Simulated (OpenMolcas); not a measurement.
# Rh³⁺ among point charges: CASSCF and CASPT2 levels and susceptibility, part 2 of 2

Aim: the splitting of the states of Rh³⁺ in the field of 6 point charges, its lowest levels with spin-orbit coupling and its magnetic susceptibility.

OpenMolcas 26.06; ANO-RCC-VDZP, DKH2, active space 6 electrons in 5 orbitals (4d), orbitals: per spin and parity. Surroundings: 6 point charges of -1 e arranged as an octahedron (Oh), 1.96 Å from the ion. Earlier steps stand in the parts before.

## Step 7: CASPT2: IPEA 0.25, imaginary shift 0.1 (closed shells correlated: 4s 4p)

Contents of a.inp:

```
>>> COPY JOB001 $Project.JobIph
&CASPT2
Multistate=5 1 2 3 4 5
NoMult
Frozen=8 6
IPEA=0.25
Imaginary=0.1
MaxIter=60
WThr=0.0 0.3 0.05
PrWF=0.5
NoMix
>>> COPY JOB002 $Project.JobIph
&CASPT2
Multistate=45 1 2 3 4 5 6 7 8 9 10 11 12 13 14 15 16 17 18 19 20 21 22
23 24 25 26 27 28 29 30 31 32 33 34 35 36 37 38 39 40 41 42 43 44 45
NoMult
Frozen=8 6
IPEA=0.25
Imaginary=0.1
MaxIter=60
WThr=0.0 0.3 0.05
PrWF=0.5
NoMix
>>> COPY JOB003 $Project.JobIph
&CASPT2
Multistate=50 1 2 3 4 5 6 7 8 9 10 11 12 13 14 15 16 17 18 19 20 21 22
23 24 25 26 27 28 29 30 31 32 33 34 35 36 37 38 39 40 41 42 43 44 45 46
47 48 49 50
NoMult
Frozen=8 6
IPEA=0.25
Imaginary=0.1
MaxIter=60
WThr=0.0 0.3 0.05
PrWF=0.5
NoMix
```

The program printed:

```text
Orbital specifications:
      -----------------------

      Symmetry species                           1   2
                                                ag  au
      Frozen orbitals                            8   6
      Inactive orbitals                          1   3
      Active orbitals                            5   0
      Secondary orbitals                         7  13
      Deleted orbitals                           0   0
      Number of basis functions                 21  22
Type of calculation                        SS-CASPT2
      Fock operator                              state-specific
      IPEA shift                                 0.25
      Real shift                                 0.00
      Imaginary shift                            0.10
      The input orbitals will be transformed to quasi-canonical
Reference energy:       -4783.4000278825
      E2 (Non-variational):      -0.2776258817
      Shift correction:          -0.0001361085
      E2 (Variational):          -0.2777619901
      Total energy:           -4783.6777898726
      Residual norm:              0.0000002365
      Reference weight:           0.94512
      Contributions to the CASPT2 correlation energy
      Active & Virtual Only:         -0.0888911902
      One Inactive Excited:          -0.1292443107
      Two Inactive Excited:          -0.0594903808
Reference energy:       -4783.4000278825
      E2 (Non-variational):      -0.2776260571
      Shift correction:          -0.0001361122
      E2 (Variational):          -0.2777621693
      Total energy:           -4783.6777900518
      Residual norm:              0.0000002366
      Reference weight:           0.94512
      Contributions to the CASPT2 correlation energy
      Active & Virtual Only:         -0.0888913466
      One Inactive Excited:          -0.1292443296
      Two Inactive Excited:          -0.0594903810
::    CASPT2 Root  1     Total energy:  -4783.67778987
::    CASPT2 Root  2     Total energy:  -4783.67779005
::    CASPT2 Root  3     Total energy:  -4783.67778987
::    CASPT2 Root  4     Total energy:  -4783.65143083
::    CASPT2 Root  5     Total energy:  -4783.65146324
Orbital specifications:
      -----------------------

      Symmetry species                           1   2
                                                ag  au
      Frozen orbitals                            8   6
      Inactive orbitals                          1   3
      Active orbitals                            5   0
      Secondary orbitals                         7  13
      Deleted orbitals                           0   0
      Number of basis functions                 21  22
Type of calculation                        SS-CASPT2
      Fock operator                              state-specific
      IPEA shift                                 0.25
      Real shift                                 0.00
      Imaginary shift                            0.10
      The input orbitals will be transformed to quasi-canonical
Reference energy:       -4783.3265613245
      E2 (Non-variational):      -0.2822521773
      Shift correction:          -0.0001332137
      E2 (Variational):          -0.2823853910
      Total energy:           -4783.6089467155
      Residual norm:              0.0000000291
      Reference weight:           0.94480
      Contributions to the CASPT2 correlation energy
      Active & Virtual Only:         -0.0892993171
      One Inactive Excited:          -0.1327723778
      Two Inactive Excited:          -0.0601804824
Reference energy:       -4783.3265613245
      E2 (Non-variational):      -0.2821153946
      Shift correction:          -0.0001329434
      E2 (Variational):          -0.2822483380
      Total energy:           -4783.6088096625
      Residual norm:              0.0000000289
      Reference weight:           0.94486
      Contributions to the CASPT2 correlation energy
      Active & Virtual Only:         -0.0892492449
      One Inactive Excited:          -0.1327048729
      Two Inactive Excited:          -0.0601612768
::    CASPT2 Root  1     Total energy:  -4783.60894672
::    CASPT2 Root  2     Total energy:  -4783.60880966
::    CASPT2 Root  3     Total energy:  -4783.60774494
::    CASPT2 Root  4     Total energy:  -4783.59895180
::    CASPT2 Root  5     Total energy:  -4783.59930497
::    CASPT2 Root  6     Total energy:  -4783.59949857
::    CASPT2 Root  7     Total energy:  -4783.59151163
::    CASPT2 Root  8     Total energy:  -4783.59234419
::    CASPT2 Root  9     Total energy:  -4783.59234129
::    CASPT2 Root 10     Total energy:  -4783.58306315
::    CASPT2 Root 11     Total energy:  -4783.58264584
::    CASPT2 Root 12     Total energy:  -4783.58383442
::    CASPT2 Root 13     Total energy:  -4783.58383829
::    CASPT2 Root 14     Total energy:  -4783.58383094
::    CASPT2 Root 15     Total energy:  -4783.58464785
::    CASPT2 Root 16     Total energy:  -4783.58530087
::    CASPT2 Root 17     Total energy:  -4783.58465360
::    CASPT2 Root 18     Total energy:  -4783.57108991
::    CASPT2 Root 19     Total energy:  -4783.57109790
::    CASPT2 Root 20     Total energy:  -4783.57111089
::    CASPT2 Root 21     Total energy:  -4783.57107227
::    CASPT2 Root 22     Total energy:  -4783.56541975
::    CASPT2 Root 23     Total energy:  -4783.56557737
::    CASPT2 Root 24     Total energy:  -4783.56545258
::    CASPT2 Root 25     Total energy:  -4783.56192913
::    CASPT2 Root 26     Total energy:  -4783.56201399
::    CASPT2 Root 27     Total energy:  -4783.55392421
::    CASPT2 Root 28     Total energy:  -4783.54415654
::    CASPT2 Root 29     Total energy:  -4783.54413958
::    CASPT2 Root 30     Total energy:  -4783.54414773
Orbital specifications:
      -----------------------

      Symmetry species                           1   2
                                                ag  au
      Frozen orbitals                            8   6
      Inactive orbitals                          1   3
      Active orbitals                            5   0
      Secondary orbitals                         7  13
      Deleted orbitals                           0   0
      Number of basis functions                 21  22
Type of calculation                        SS-CASPT2
      Fock operator                              state-specific
      IPEA shift                                 0.25
      Real shift                                 0.00
      Imaginary shift                            0.10
      The input orbitals will be transformed to quasi-canonical
Reference energy:       -4783.3027530393
      E2 (Non-variational):      -0.2792403105
      Shift correction:          -0.0001259311
      E2 (Variational):          -0.2793662416
      Total energy:           -4783.5821192809
      Residual norm:              0.0000004119
      Reference weight:           0.94651
      Contributions to the CASPT2 correlation energy
      Active & Virtual Only:         -0.0880454738
      One Inactive Excited:          -0.1309731794
      Two Inactive Excited:          -0.0602216573
Reference energy:       -4783.2867205756
      E2 (Non-variational):      -0.2821453818
      Shift correction:          -0.0001323652
      E2 (Variational):          -0.2822777470
      Total energy:           -4783.5689983226
      Residual norm:              0.0000006212
      Reference weight:           0.94493
      Contributions to the CASPT2 correlation energy
      Active & Virtual Only:         -0.0869066572
      One Inactive Excited:          -0.1376635306
      Two Inactive Excited:          -0.0575751940
::    CASPT2 Root  1     Total energy:  -4783.58211928
::    CASPT2 Root  2     Total energy:  -4783.56899832
::    CASPT2 Root  3     Total energy:  -4783.56871406
::    CASPT2 Root  4     Total energy:  -4783.56857952
::    CASPT2 Root  5     Total energy:  -4783.55582016
::    CASPT2 Root  6     Total energy:  -4783.55571528
::    CASPT2 Root  7     Total energy:  -4783.55569693
::    CASPT2 Root  8     Total energy:  -4783.54869839
::    CASPT2 Root  9     Total energy:  -4783.54881744
::    CASPT2 Root 10     Total energy:  -4783.54723175
::    CASPT2 Root 11     Total energy:  -4783.54131928
::    CASPT2 Root 12     Total energy:  -4783.54037882
::    CASPT2 Root 13     Total energy:  -4783.54116468
::    CASPT2 Root 14     Total energy:  -4783.53688435
::    CASPT2 Root 15     Total energy:  -4783.53952515
::    CASPT2 Root 16     Total energy:  -4783.53956531
::    CASPT2 Root 17     Total energy:  -4783.53988254
::    CASPT2 Root 18     Total energy:  -4783.52543080
::    CASPT2 Root 19     Total energy:  -4783.52556764
::    CASPT2 Root 20     Total energy:  -4783.52452537
::    CASPT2 Root 21     Total energy:  -4783.52436363
::    CASPT2 Root 22     Total energy:  -4783.52419796
::    CASPT2 Root 23     Total energy:  -4783.52715798
::    CASPT2 Root 24     Total energy:  -4783.52726747
::    CASPT2 Root 25     Total energy:  -4783.52715133
::    CASPT2 Root 26     Total energy:  -4783.51259387
::    CASPT2 Root 27     Total energy:  -4783.50562130
::    CASPT2 Root 28     Total energy:  -4783.50571403
::    CASPT2 Root 29     Total energy:  -4783.49836406
::    CASPT2 Root 30     Total energy:  -4783.49119727
```

Time for this run: 4.6 s (1 thread of Intel Xeon 6975P-C (Granite Rapids), shared host).

SS-CASPT2: lowest energy less the reference's lowest, -0.2778 hartree; reference weights 0.934 to 0.947.

States without spin-orbit coupling:

```tsv
state	degeneracy	E (cm-1)	free-ion L (%)
5T2	3	0	D (100)
5E	2	5782	D (100)
3T1	3	15207	H (62)
3T2	3	17237	H (75)
3T1	3	18814	H (67)
3T1	3	20394	P (57)
3T2	3	20621	G (74)
3E	2	20836	H (76)
1A1	1	20997	G (48)
3T2	3	23416	F (73)
3A2	1	23422	F (100)
1T1	3	23928	I (66)
3T1	3	24648	H (43)
3E	2	25419	G (74)
1T2	3	26786	I (96)
3A1	1	27185	G (100)
1E	2	28319	G (68)
3T2	3	28535	D (90)
1A1	1	28654	I (49)
3T1	3	29331	G (45)
1T2	3	30032	I (69)
1T1	3	30317	G (65)
1A2	1	30925	I (97)
3E	2	31638	D (94)
```

With spin-orbit coupling:

```tsv
E (cm-1)	Degeneracy	Label	2S+1
0	3	T2	5
480	2	E	5
620	3	T1	5
1130	1	A1	5
1630	3	T1	5
1830	3	T2	5
7010	1	A2	5
7050	3	T2	5
7090	2	E	5
7200	3	T1	5
7290	1	A1	5
15400	1	A1	3
15470	2	E	3
15750	3	T2	3
16720	3	T1	3
17690	3	T1	3
18130	1	A2	3
18260	3	T2	3
18340	2	E	3
19170	2	E	3
19590	3	T1	3
19710	3	T2	3
20280	1	A1	3
20720	3	T1	3
```

Powder χT (cm³ K/mol): 3.37 at 2 K, 3.39 at 5 K, 3.41 at 10 K, 3.46 at 20 K, 3.59 at 50 K, 3.83 at 100 K, 4.04 at 150 K, 4.22 at 200 K, 4.35 at 250 K, 4.45 at 300 K.

## Step 8: The methods side by side

A. CASSCF
B. SS-CASPT2, IPEA 0.25, imaginary shift 0.1 (closed shells correlated: 4s 4p)

```tsv
method	ground state	first state of that spin (cm-1)	first gap with spin-orbit (cm-1)	χT at 300 K
A	5T2	5E 5420	471.2	4.48
B	5T2	5E 5782	478.6	4.45
```

## Step 9: Results

The summary covers parts 1 to 2.

| quantity | value |
| --- | --- |
| method | SS-CASPT2, IPEA 0.25, imaginary shift 0.1 (closed shells correlated: 4s 4p) |
| spin-free ground state | 5T2, 3-fold in its orbital part |
| first state of the same spin within the active space | 5E at 5780 cm⁻¹ |
| lowest level | 3-fold T2 |
| next level | 478.6 cm⁻¹ |
| χT at 300 K | 4.45 cm³ K/mol |
| effective moment at 300 K | 5.96 μB |

Cost by method:

```tsv
method	time of its own steps	time with the reference
A. CASSCF	25 s	25 s
B. SS-CASPT2, IPEA 0.25, imaginary shift 0.1, +4s 4p	4.6 s	29 s
```

Times are of one thread on a shared host.

What this shows: The spin-free ground state (5T2) comes to 100 % from free-ion D terms and keeps the highest spin of the shell. χT at 300 K is 4.45, against 3.01 cm³ K/mol for the spin alone, so orbital moment adds to it. An active space of the d shell alone favours high spin; real ions in strong fields can be low spin. CASPT2 does not keep the components of a term degenerate, and the means are used. The field of point charges can differ much from that of real complexes. With metal d orbitals alone active, the gaps between spin states are rough; where two lie within a few thousand cm-1, their order is open. This is an electrostatic model: the charges have no orbitals.
